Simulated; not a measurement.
# CH4BClO: the cost of one run

The runs use an electronic-structure code, Gaussian basis; PBE0-D4, def2-SVP first, then def2-TZVP.

115 further runs of the same task are left out: 1 that didn't finish, 114 set aside as unsound or not needed.

**1. Where the work starts**

The guess: 8 atoms, charge 0, spin multiplicity 1.

Atoms are counted from 1 here; the program's logs count them from 0.

Bond lengths: B1–C3 1.517 Å, B1–Cl5 1.651 Å, O2–H6 0.979 Å, C3–H7 1.080 Å, C3–H8 1.080 Å. Angles: C3–B1–Cl5 151.4°, B1–C3–H7 120.9°, B1–C3–H8 118.5°, H7–C3–H8 110.0°.

As a file:

```xyz
8

B     0.0049    0.6572    0.4050
O    -0.4341   -0.9653    0.8582
C     0.3540    0.1671   -0.9881
H     0.0521   -1.0257   -0.3425
Cl   -0.0124    1.8291    1.5679
H    -0.9130   -1.2414    1.6668
H     1.3392    0.3261   -1.4013
H    -0.3907    0.2529   -1.7661
```

Distances that are to change: O2–H4 1.30 Å, B1–O2 1.74 Å, C3–H4 1.39 Å.

**2. Relaxing the guess with the reacting distances held**

File hold/in.yaml:

```yaml
crystal:
  periodic: [false, false, false]
  atoms:
    - {symbol: B, position_ang: [0.004900, 0.657200, 0.405000]}
    - {symbol: O, position_ang: [-0.434100, -0.965300, 0.858200]}
    - {symbol: C, position_ang: [0.354000, 0.167100, -0.988100]}
    - {symbol: H, position_ang: [0.052100, -1.025700, -0.342500]}
    - {symbol: Cl, position_ang: [-0.012400, 1.829100, 1.567900]}
    - {symbol: H, position_ang: [-0.913000, -1.241400, 1.666800]}
    - {symbol: H, position_ang: [1.339200, 0.326100, -1.401300]}
    - {symbol: H, position_ang: [-0.390700, 0.252900, -1.766100]}
basis:
  gaussian: {orbitals: def2-SVP}
hamiltonian: {xc: pbe0, dispersion: d4}
relax: {f_tol: 0.08, max_steps: 120, escape_saddle: false, constraints: [{distance: [1, 3]}, {distance: [0, 1]}, {distance: [2, 3]}]}
```

Command:

```console
$ dft run in.yaml --threads 2 --pin off --events-out ev --progress --plain --max-ram 4352MiB
```

**Question.** How long does this run take on 2 threads of Arm Neoverse V2, shared host?

About 28 s.
